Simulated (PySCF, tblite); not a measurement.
# C₆H₅BCl₂: Lewis adducts, NMR shifts, part 3 of 3

tblite 0.8.0 and PySCF 2.14.0. Atoms count from 0. The steps go on from the part before.

## 21. Single point (C₇H₈BCl₂−): wB97X-D3(BJ)/ma-def2-SVP in dichloromethane

Geometry: PBE0-D3(BJ)/ma-def2-SVP.

What the job is given:

```
{"job": {"kind": "sp", "xc": "wB97X", "basis": "ma-def2-SVP", "d3": "d3bj", "grid": 2, "solvent": "dichloromethane"}, "charge": -1, "multiplicity": 1}
Cl     2.715440    -2.295537    -0.284400
B      2.365349    -0.441557     0.095319
Cl     3.305832     0.584105    -1.235885
C      0.777948    -0.146019    -0.002333
C      0.287838     1.130564    -0.326395
C     -1.075778     1.428561    -0.303333
C     -2.004340     0.447112     0.047938
C     -1.545225    -0.830402     0.372563
C     -0.178476    -1.114536     0.345533
H      1.004371     1.903848    -0.618400
H     -1.417667     2.434545    -0.567991
H     -3.074814     0.674238     0.063440
H     -2.258888    -1.615634     0.642822
H      0.168478    -2.123420     0.586845
C      2.973249    -0.087652     1.543728
H      4.055722    -0.292023     1.585769
H      2.813815     0.978223     1.782364
H      2.478521    -0.686246     2.328207
```

What it wrote:

```text
final grid: 156136 points
cycle   1  E = -1216.7637184716  dE = -2.196e-03  |g| = 3.007e-02  |ddm| = 2.475e+00
cycle   2  E = -1216.7639422338  dE = -2.238e-04  |g| = 2.216e-02  |ddm| = 5.054e-01
cycle   3  E = -1216.7640906742  dE = -1.484e-04  |g| = 5.432e-03  |ddm| = 9.164e-02
cycle   4  E = -1216.7641058528  dE = -1.518e-05  |g| = 1.688e-03  |ddm| = 6.852e-02
cycle   5  E = -1216.7641076512  dE = -1.798e-06  |g| = 3.460e-04  |ddm| = 2.144e-02
cycle   6  E = -1216.7641077202  dE = -6.907e-08  |g| = 1.091e-04  |ddm| = 5.580e-03
cycle   7  E = -1216.7641077271  dE = -6.887e-09  |g| = 2.856e-05  |ddm| = 2.331e-03
converged SCF energy = -1216.7641077271
```

Wall time 17 s (1 thread of Arm Neoverse V2, shared host); peak memory 1.4 GiB.

## 22. Lewis adducts: wB97X-D3(BJ)/ma-def2-SVP

This step combines the energies above: geometries from PBE0-D3(BJ)/ma-def2-SVP, zero-point and thermal terms from GFN2-xTB.

What the job is given:

```
{"job": {"kind": "la", "atoms": [1], "partners": ["H-", "F-", "CH3-"], "geom": {"xc": "PBE0", "basis": "ma-def2-SVP", "d3": "d3bj", "grid": 1}, "level": {"xc": "wB97X", "basis": "ma-def2-SVP", "d3": "d3bj", "solvents": ["dichloromethane"]}}, "charge": 0, "multiplicity": 1}
Cl     2.816482    -2.276574     0.139002
B      2.281232    -0.637031    -0.213533
Cl     3.513999     0.508743    -0.727455
C      0.799067    -0.222464    -0.078660
C      0.386788     1.095632    -0.354203
C     -0.947170     1.470458    -0.230820
C     -1.898652     0.531637     0.171038
C     -1.513405    -0.780998     0.448624
C     -0.178457    -1.152075     0.324869
H      1.129082     1.833111    -0.668503
H     -1.248598     2.497924    -0.447304
H     -2.947042     0.824775     0.268907
H     -2.258180    -1.516005     0.762436
H      0.120093    -2.180223     0.542573
```

Output (the driver's rows laid out field by field):

```text
Lewis adducts, wB97X-D3(BJ)/ma-def2-SVP // PBE0-D3(BJ)/ma-def2-SVP

row 1
  formula                 C6H6BCl2
  charge                  -1
  multiplicity            1
  smiles                  Cl[BH-](Cl)c1ccccc1
  kept                    yes
  pieces                  1
  point_group             C1
  partner                 H-
  start_atom              1
  bound_to                1 B 1.222
  nearest                 1 B 1.222
  parent_bonds_kept       yes
  electronic              369.55
  enthalpy                352.21
  free_energy             325.38
  solution                dichloromethane 238.44
  partner_charge          -0.042

row 2
  formula                 C6H5BCl2F
  charge                  -1
  multiplicity            1
  smiles                  F[B-](Cl)(Cl)c1ccccc1
  kept                    yes
  pieces                  1
  point_group             C1
  partner                 F-
  start_atom              1
  bound_to                1 B 1.391
  nearest                 1 B 1.391
  parent_bonds_kept       yes
  electronic              364.42
  enthalpy                362.07
  free_energy             328.02
  solution                dichloromethane 208.68
  partner_charge          -0.406

row 3
  formula                 C7H8BCl2
  charge                  -1
  multiplicity            1
  smiles                  C[B-](Cl)(Cl)c1ccccc1
  kept                    yes
  pieces                  1
  point_group             C1
  partner                 CH3-
  start_atom              1
  bound_to                1 B 1.61
  nearest                 1 B 1.61
  parent_bonds_kept       yes
  electronic              464.24
  enthalpy                442.32
  free_energy             399.07
  solution                dichloromethane 347.41
  partner_charge          -0.181
```

It took 6.8 min on 1 thread of Arm Neoverse V2, shared host; peak memory 0.39 GiB.

Some single points behind these values are not shown above.

Energy given off on binding (kJ/mol, gas phase, 298 K for the thermal columns):

| partner | nearest atom | electronic | enthalpy | free energy |
| --- | --- | --- | --- | --- |
| H- | B1, 1.22 Å | 369.6 | 352.2 | 325.4 |
| F- | B1, 1.39 Å | 364.4 | 362.1 | 328.0 |
| CH3- | B1, 1.61 Å | 464.2 | 442.3 | 399.1 |

Enthalpies in a continuum (kJ/mol, same sign): dichloromethane: H- 238.4, F- 208.7, CH3- 347.4.

## 23. NMR shifts: GIAO PBE0/pcSseg-1

The job, as its differences from that of step 22:

```diff
@@ -1,2 +1,2 @@
-{"job": {"kind": "la", "atoms": [1], "partners": ["H-", "F-", "CH3-"], "geom": {"xc": "PBE0", "basis": "ma-def2-SVP", "d3": "d3bj", "grid": 1}, "level": {"xc": "wB97X", "basis": "ma-def2-SVP", "d3": "d3bj", "solvents": ["dichloromethane"]}}, "charge": 0, "multiplicity": 1}
+{"job": {"kind": "nmr", "xc": "PBE0", "basis": "pcSseg-1", "pop": false}, "charge": 0, "multiplicity": 1}
 Cl     2.816482    -2.276574     0.139002
```

Method: GIAO PBE0/pcSseg-1 NMR shielding, non-relativistic, gas phase.

What it wrote:

```text
coarse grid: 13952 points
cycle   1  E = -1176.2243386718  dE =  1.382e+00  |g| = 3.573e-01  |ddm| = 3.762e+00
cycle   2  E = -1176.2176455214  dE =  6.693e-03  |g| = 4.144e-01  |ddm| = 8.319e-01
cycle   3  E = -1176.2608805558  dE = -4.324e-02  |g| = 6.027e-02  |ddm| = 3.934e-01
cycle   4  E = -1176.2615137498  dE = -6.332e-04  |g| = 4.017e-02  |ddm| = 1.099e-01
cycle   5  E = -1176.2619393380  dE = -4.256e-04  |g| = 1.114e-02  |ddm| = 4.727e-02
cycle   6  E = -1176.2619695144  dE = -3.018e-05  |g| = 2.743e-03  |ddm| = 1.184e-02
cycle   7  E = -1176.2619711987  dE = -1.684e-06  |g| = 1.097e-03  |ddm| = 3.095e-03
final grid: 128808 points
cycle   8  E = -1176.3112420687  dE = -3.706e-05  |g| = 7.168e-03  |ddm| = 4.682e-02
cycle   9  E = -1176.3112391823  dE =  2.886e-06  |g| = 7.670e-03  |ddm| = 1.614e-02
cycle  10  E = -1176.3112549995  dE = -1.582e-05  |g| = 8.480e-04  |ddm| = 8.537e-03
cycle  11  E = -1176.3112551175  dE = -1.180e-07  |g| = 2.987e-04  |ddm| = 1.003e-03
cycle  12  E = -1176.3112551406  dE = -2.311e-08  |g| = 8.173e-05  |ddm| = 3.441e-04
cycle  13  E = -1176.3112551422  dE = -1.556e-09  |g| = 3.084e-05  |ddm| = 1.019e-04
cycle  14  E = -1176.3112551424  dE = -2.267e-10  |g| = 8.029e-06  |ddm| = 3.502e-05
converged SCF energy = -1176.3112551424

GIAO shielding tensors (ppm)
atom      isotropic    diamagn.    paramagn.     s11        s22        s33       span
  0 Cl     721.455    1146.564    -425.109    439.362    785.106    939.896    500.534
  1 B       43.976     191.402    -147.426     21.021     35.338     75.569     54.548
  2 Cl     721.135    1146.562    -425.426    439.057    784.288    940.060    501.003
  3 C       47.519     255.966    -208.447    -37.611     -7.170    187.338    224.949
  4 C       40.322     252.817    -212.495    -71.299     18.474    173.791    245.090
  5 C       50.965     253.356    -202.391    -60.253     38.214    174.934    235.187
  6 C       42.615     254.178    -211.563    -70.890     23.725    175.011    245.901
  7 C       50.970     253.355    -202.385    -60.229     38.199    174.940    235.169
  8 C       40.317     252.831    -212.514    -71.337     18.504    173.785    245.122
  9 H       22.857      31.449      -8.592     17.713     21.213     29.644     11.931
 10 H       23.649      29.931      -6.282     19.993     24.054     26.899      6.906
 11 H       23.522      29.493      -5.971     20.291     23.777     26.497      6.206
 12 H       23.650      29.936      -6.287     19.994     24.055     26.900      6.906
 13 H       22.857      31.458      -8.601     17.709     21.213     29.649     11.939
```

It took 20 s on 1 thread of Arm Neoverse V2, shared host; peak memory 1.1 GiB.

No reference compound was run at this level, so shieldings alone are listed. Atoms listed in one row are averaged.

| atoms | environment | σ (ppm) |
| --- | --- | --- |
| C4, C8 | aromatic CH | 40.3 |
| C6 | aromatic CH | 42.6 |
| C3 | substituted aromatic carbon | 47.5 |
| C5, C7 | aromatic CH | 51.0 |
| H9, H13 | hydrogen on an aromatic CH | 22.86 |
| H11 | hydrogen on an aromatic CH | 23.52 |
| H10, H12 | hydrogen on an aromatic CH | 23.65 |
| Cl0, Cl2 | chlorine bonded to B | 721 |
| B1 | boron bonded to C, 2 Cl | 44.0 |

Ring of atoms C3, C4, C5, C6, C7, C8: NICS(0) -7.5, NICS(1) -11.0, NICS(1)zz -27.1 ppm (means of both faces).

## 24. NMR shifts (C6H6BCl2−): GIAO PBE0/pcSseg-1

What the job is given:

```
{"job": {"kind": "nmr", "xc": "PBE0", "basis": "pcSseg-1", "pop": false}, "charge": -1, "multiplicity": 1}
Cl     2.707126    -2.382516    -0.167846
B      2.398408    -0.524699     0.142908
Cl     3.401742     0.476612    -1.136853
C      0.828907    -0.172459     0.053932
C      0.381682     1.114687    -0.291544
C     -0.971495     1.457045    -0.280820
C     -1.933825     0.511111     0.077205
C     -1.518418    -0.777116     0.418208
C     -0.161695    -1.106161     0.403644
H      1.124673     1.860629    -0.588300
H     -1.278513     2.470318    -0.560135
H     -2.996396     0.773153     0.083513
H     -2.259107    -1.535781     0.691824
H      0.150152    -2.123201     0.658224
H      2.868337    -0.266365     1.240889
```

Method: GIAO PBE0/pcSseg-1 NMR shielding, non-relativistic, gas phase.

What it wrote:

```text
coarse grid: 14576 points
cycle   1  E = -1176.8596111791  dE =  1.055e+00  |g| = 4.450e-01  |ddm| = 3.789e+00
cycle   2  E = -1176.8701983317  dE = -1.059e-02  |g| = 4.600e-01  |ddm| = 1.441e+00
cycle   3  E = -1176.9236440690  dE = -5.345e-02  |g| = 1.080e-01  |ddm| = 6.564e-01
cycle   4  E = -1176.9260661872  dE = -2.422e-03  |g| = 5.082e-02  |ddm| = 1.571e-01
cycle   5  E = -1176.9267545159  dE = -6.883e-04  |g| = 1.077e-02  |ddm| = 6.451e-02
cycle   6  E = -1176.9267858487  dE = -3.133e-05  |g| = 2.489e-03  |ddm| = 1.513e-02
cycle   7  E = -1176.9267872406  dE = -1.392e-06  |g| = 3.558e-04  |ddm| = 3.028e-03
final grid: 134184 points
cycle   8  E = -1176.9775822077  dE = -4.535e-05  |g| = 7.224e-03  |ddm| = 4.708e-02
cycle   9  E = -1176.9775808306  dE =  1.377e-06  |g| = 7.212e-03  |ddm| = 1.716e-02
cycle  10  E = -1176.9775947758  dE = -1.395e-05  |g| = 9.806e-04  |ddm| = 9.404e-03
cycle  11  E = -1176.9775949318  dE = -1.560e-07  |g| = 4.552e-04  |ddm| = 1.483e-03
cycle  12  E = -1176.9775949890  dE = -5.720e-08  |g| = 6.192e-05  |ddm| = 5.062e-04
cycle  13  E = -1176.9775949899  dE = -9.454e-10  |g| = 2.233e-05  |ddm| = 9.670e-05
converged SCF energy = -1176.9775949899

GIAO shielding tensors (ppm)
atom      isotropic    diamagn.    paramagn.     s11        s22        s33       span
  0 Cl     937.973    1147.042    -209.069    823.793    963.063   1027.063    203.270
  1 B       99.491     178.121     -78.630     79.961    102.488    116.023     36.061
  2 Cl     936.156    1147.013    -210.857    816.708    961.980   1029.781    213.073
  3 C       16.872     253.668    -236.796    -68.641    -65.653    184.909    253.550
  4 C       45.189     251.483    -206.294    -66.134     30.386    171.315    237.449
  5 C       55.941     253.396    -197.455    -55.052     53.746    169.129    224.182
  6 C       59.738     253.948    -194.210    -47.854     56.166    170.901    218.755
  7 C       55.922     253.385    -197.462    -55.033     53.701    169.099    224.132
  8 C       45.366     251.468    -206.101    -65.772     30.427    171.444    237.216
  9 H       23.321      31.206      -7.885     18.083     20.834     31.047     12.964
 10 H       24.429      30.799      -6.370     20.891     24.991     27.405      6.514
 11 H       24.660      30.589      -5.929     21.362     25.643     26.975      5.614
 12 H       24.429      30.827      -6.398     20.886     24.988     27.412      6.526
 13 H       23.302      31.231      -7.929     17.995     20.802     31.109     13.114
 14 H       26.724      26.794      -0.070     24.037     27.763     28.374      4.337
```

It took 21 s on 1 thread of Arm Neoverse V2, shared host; peak memory 1.1 GiB.

No reference compound was run at this level, so shieldings alone are listed. Atoms listed in one row are averaged.

| atoms | environment | σ (ppm) |
| --- | --- | --- |
| C3 | carbon bonded to 2 C, B | 16.9 |
| C4, C8 | carbon bonded to 2 C, H | 45.3 |
| C5, C7 | carbon bonded to 2 C, H | 55.9 |
| C6 | carbon bonded to 2 C, H | 59.7 |
| H9, H13 | hydrogen on a carbon bonded to 2 C | 23.31 |
| H10, H12 | hydrogen on a carbon bonded to 2 C | 24.43 |
| H11 | hydrogen on a carbon bonded to 2 C | 24.66 |
| H14 | hydrogen on a boron bonded to C, 2 Cl | 26.72 |
| Cl0, Cl2 | chlorine bonded to B | 937 |
| B1 | boron bonded to C, 2 Cl, H | 99.5 |

Ring of atoms C3, C4, C5, C6, C7, C8: NICS(0) -8.2, NICS(1) -11.3, NICS(1)zz -28.0 ppm (means of both faces).

## 25. NMR shifts (C₆H₅BCl₂F−): GIAO PBE0/pcSseg-1

What the job is given:

```
{"job": {"kind": "nmr", "xc": "PBE0", "basis": "pcSseg-1", "pop": false}, "charge": -1, "multiplicity": 1}
Cl     2.736172    -2.361331    -0.074687
B      2.402961    -0.499268     0.195966
Cl     3.400089     0.451524    -1.131333
C      0.823866    -0.165378     0.074279
C      0.379800     1.119894    -0.274990
C     -0.975764     1.452151    -0.292498
C     -1.936528     0.496011     0.041413
C     -1.521075    -0.789913     0.389347
C     -0.161627    -1.108740     0.402817
H      1.124569     1.871348    -0.551945
H     -1.285481     2.463877    -0.573318
H     -3.000872     0.750148     0.025946
H     -2.262131    -1.553035     0.647947
H      0.154747    -2.122362     0.664189
F      2.907043    -0.148620     1.443709
```

With the program's defaults for keys left out, this is: GIAO PBE0/pcSseg-1 NMR shielding, non-relativistic, gas phase.

What it wrote:

```text
coarse grid: 15040 points
cycle   1  E = -1276.0393823906  dE =  1.224e+00  |g| = 6.283e-01  |ddm| = 3.804e+00
cycle   2  E = -1276.0206830070  dE =  1.870e-02  |g| = 8.039e-01  |ddm| = 1.568e+00
cycle   3  E = -1276.1308956258  dE = -1.102e-01  |g| = 1.029e-01  |ddm| = 7.301e-01
cycle   4  E = -1276.1329090735  dE = -2.013e-03  |g| = 3.564e-02  |ddm| = 1.254e-01
cycle   5  E = -1276.1331100868  dE = -2.010e-04  |g| = 1.507e-02  |ddm| = 4.830e-02
cycle   6  E = -1276.1331686584  dE = -5.857e-05  |g| = 5.165e-03  |ddm| = 2.118e-02
cycle   7  E = -1276.1331749515  dE = -6.293e-06  |g| = 1.439e-03  |ddm| = 5.856e-03
final grid: 140416 points
cycle   8  E = -1276.1926664613  dE = -5.117e-05  |g| = 8.017e-03  |ddm| = 4.691e-02
cycle   9  E = -1276.1926628869  dE =  3.574e-06  |g| = 8.538e-03  |ddm| = 1.886e-02
cycle  10  E = -1276.1926815602  dE = -1.867e-05  |g| = 1.420e-03  |ddm| = 1.054e-02
cycle  11  E = -1276.1926819666  dE = -4.064e-07  |g| = 6.258e-04  |ddm| = 1.971e-03
cycle  12  E = -1276.1926820751  dE = -1.085e-07  |g| = 6.018e-05  |ddm| = 6.565e-04
cycle  13  E = -1276.1926820758  dE = -6.123e-10  |g| = 3.454e-05  |ddm| = 8.686e-05
cycle  14  E = -1276.1926820760  dE = -2.044e-10  |g| = 7.011e-06  |ddm| = 3.152e-05
converged SCF energy = -1276.1926820760

GIAO shielding tensors (ppm)
atom      isotropic    diamagn.    paramagn.     s11        s22        s33       span
  0 Cl     882.270    1147.284    -265.014    761.240    856.375   1029.194    267.954
  1 B       90.893     182.695     -91.803     86.461     87.760     98.458     11.997
  2 Cl     874.964    1147.232    -272.269    759.008    836.000   1029.882    270.874
  3 C       23.030     258.534    -235.504    -66.703    -48.846    184.638    251.341
  4 C       44.512     252.083    -207.571    -66.680     28.374    171.843    238.523
  5 C       55.584     253.910    -198.326    -55.422     52.459    169.714    225.136
  6 C       57.864     254.309    -196.445    -50.769     53.121    171.240    222.009
  7 C       55.678     253.850    -198.172    -55.093     52.465    169.662    224.755
  8 C       45.010     252.016    -207.006    -65.509     28.902    171.637    237.146
  9 H       23.241      31.652      -8.411     17.896     21.043     30.785     12.889
 10 H       24.373      31.010      -6.637     20.802     24.946     27.371      6.569
 11 H       24.567      30.729      -6.161     21.245     25.537     26.919      5.674
 12 H       24.383      31.044      -6.661     20.794     24.970     27.386      6.593
 13 H       23.202      31.741      -8.539     17.691     21.005     30.911     13.220
 14 F      295.266     465.894    -170.628    252.122    279.595    354.082    101.960
```

Wall time 26 s (1 thread of Arm Neoverse V2, shared host); peak memory 1.1 GiB.

No reference compound was run at this level, so shieldings alone are listed. Atoms listed in one row are averaged.

| atoms | environment | σ (ppm) |
| --- | --- | --- |
| C3 | carbon bonded to 2 C, B | 23.0 |
| C4, C8 | carbon bonded to 2 C, H | 44.8 |
| C5, C7 | carbon bonded to 2 C, H | 55.6 |
| C6 | carbon bonded to 2 C, H | 57.9 |
| H9, H13 | hydrogen on a carbon bonded to 2 C | 23.22 |
| H10, H12 | hydrogen on a carbon bonded to 2 C | 24.38 |
| H11 | hydrogen on a carbon bonded to 2 C | 24.57 |
| Cl0, Cl2 | chlorine bonded to B | 879 |
| B1 | boron bonded to C, 2 Cl, F | 90.9 |
| F14 | fluorine bonded to B | 295.3 |

Ring of atoms C3, C4, C5, C6, C7, C8: NICS(0) -8.4, NICS(1) -11.5, NICS(1)zz -28.2 ppm (means of both faces).

## 26. Spectra of the species

What the job is given:

```
{"job": {"kind": "la", "atoms": [1], "partners": ["H-", "F-", "CH3-"], "geom": {"xc": "PBE0", "basis": "ma-def2-SVP", "d3": "d3bj", "grid": 1}, "level": {"xc": "wB97X", "basis": "ma-def2-SVP", "d3": "d3bj", "solvents": ["dichloromethane"]}, "spectra": true}, "charge": 0, "multiplicity": 1}
Cl     2.816482    -2.276574     0.139002
B      2.281232    -0.637031    -0.213533
Cl     3.513999     0.508743    -0.727455
C      0.799067    -0.222464    -0.078660
C      0.386788     1.095632    -0.354203
C     -0.947170     1.470458    -0.230820
C     -1.898652     0.531637     0.171038
C     -1.513405    -0.780998     0.448624
C     -0.178457    -1.152075     0.324869
H      1.129082     1.833111    -0.668503
H     -1.248598     2.497924    -0.447304
H     -2.947042     0.824775     0.268907
H     -2.258180    -1.516005     0.762436
H      0.120093    -2.180223     0.542573
```

What it wrote:

```text
nmr ClB(Cl)c1ccccc1 +0: GIAO PBE0/pcSseg-1 NMR shielding, non-relativistic, gas phase
nmr Cl[BH-](Cl)c1ccccc1 -1: GIAO PBE0/pcSseg-1 NMR shielding, non-relativistic, gas phase
nmr F[B-](Cl)(Cl)c1ccccc1 -1: GIAO PBE0/pcSseg-1 NMR shielding, non-relativistic, gas phase
```

Run time: 66 s. Hardware: 1 thread of Arm Neoverse V2, shared host; peak memory 1.1 GiB.

This step only lists the spectra that were run on the species above.

## 27. Results

What follows sums up all 3 parts.

| quantity | value |
| --- | --- |
| strongest single infrared mode (GFN2-xTB) | 1182 cm⁻¹, 237 km/mol |
| zero-point energy (GFN2-xTB) | 58.8 kcal/mol |
| point group | C2v |
| rotational constants (main isotopes) | 2.05, 0.77, 0.56 GHz |
| binding enthalpy (−ΔH), H- (wB97X-D3(BJ)/ma-def2-SVP) | 352.2 kJ/mol |
| binding enthalpy (−ΔH), F- (wB97X-D3(BJ)/ma-def2-SVP) | 362.1 kJ/mol |
| binding enthalpy (−ΔH), CH3- (wB97X-D3(BJ)/ma-def2-SVP) | 442.3 kJ/mol |
| shieldings of C, H, Cl (PBE0/pcSseg-1, a mean where the table joins atoms) | C4 40.3, C6 42.6, C3 47.5, C5 51.0, H9 22.9, H11 23.5, H10 23.6, Cl0 721.3 ppm and more |

All 36 modes are real, so the xTB geometry is a minimum. GFN2-xTB is a fitted tight-binding method: band positions and strengths are rough. Its intensities can rank the bands wrongly. Over 3 steps the energy fell by 0.065 eV; of the close pairs, Cl0–B1 changed most, 1.723 to 1.760 Å (PBE0/ma-def2-SVP). No frequency check was run at this level, so the end point may be a saddle. At wB97X-D3(BJ)/ma-def2-SVP the binding enthalpy (−ΔH) runs from 352.2 kJ/mol (H-) to 442.3 kJ/mol (CH3-). At PBE0/pcSseg-1: Shielding is most anisotropic at Cl0, Cl2 (span 501 ppm, paramagnetic term -425 ppm). NICS(1)zz of -27 ppm above the planar ring from C3 marks a diatropic (aromatic) ring current.
